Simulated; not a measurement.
What does this script print? It uses an electronic-structure code through its Python package.

`ip_ch7bo2si.py`:
```python
"""Vertical ionisation energy and electron affinity of CH7BO2Si."""

import dft as az


def energy_of(molecule, charge=0, unpaired=0):
    calc = molecule.calculation().basis(gaussian="def2-SVPD").functional("CAM-B3LYP")
    if charge:
        calc = calc.charge(charge)
    if unpaired:
        calc = calc.spin("collinear", total=unpaired)
    report = calc.run(threads=1).report
    if report["published_state_doubts"]:
        print("  doubts:", report["published_state_doubts"])
    return report["free_energy_ev"]


def main() -> None:
    system = (
        az.Crystal.molecule()
        .atom("C", (-1.0542, 1.3265, 0.7761))
        .atom("Si", (0.3519, 0.2036, 0.7552))
        .atom("B", (0.3934, -0.7284, -0.9562))
        .atom("O", (-0.6265, -1.5452, -1.3706))
        .atom("O", (1.5987, -0.5988, -1.8217))
        .atom("H", (-1.1426, 1.9214, 1.7343))
        .atom("H", (-2.012, 0.7956, 0.6255))
        .atom("H", (-0.9544, 2.1247, -0.065))
        .atom("H", (0.2124, -0.7527, 1.8876))
        .atom("H", (1.5984, 0.9739, 0.9689))
        .atom("H", (-0.5077, -2.4576, -0.9909))
        .atom("H", (2.2197, -1.3179, -1.5091))
    )

    # delta-SCF style differences, no relaxation
    parent = energy_of(system, 0, 0)
    cation = energy_of(system, 1, 1)
    print(f"E(N)   = {parent:.5f} eV")
    print(f"E(N-1) = {cation:.5f} eV  (1 unpaired)")
    print(f"vertical ionisation energy {cation - parent:.3f} eV")
    anion = energy_of(system, -1, 1)
    print(f"E(N+1) = {anion:.5f} eV  (1 unpaired)")
    print(f"vertical electron affinity {parent - anion:.3f} eV" + ("" if anion < parent else " (unbound in this basis)"))
    print(f"fundamental gap IP - EA = {cation + anion - 2 * parent:.3f} eV")


if __name__ == "__main__":
    main()
```

```console
$ python ip_ch7bo2si.py
E(N)   = -13791.80443 eV
E(N-1) = -13781.88876 eV  (1 unpaired)
vertical ionisation energy 9.916 eV
E(N+1) = -13791.37406 eV  (1 unpaired)
vertical electron affinity -0.430 eV (unbound in this basis)
fundamental gap IP - EA = 10.346 eV
```

At this unrelaxed geometry removing an electron costs 9.92 eV and an added one is unbound in this basis (by 0.43 eV).

Caveats:
- Total energies depend on the basis set; only differences at equal settings carry meaning.
- The geometry is a force-field or estimated start, not a minimum of this method, and the basis set is short of its limit. All parts are taken at fixed geometry, without zero-point energy. At an unrelaxed start these energies can be a whole eV from those at the minimum, and a small affinity can change sign.
- A negative electron affinity means that the anion is unbound here; its size hangs on the basis and tends to about zero as the basis grows, and so does its part in any gap built on it.
- Hardware and time: 60 s on 1 thread of Arm Neoverse V2, on a shared host, peak memory 0.71 GiB.
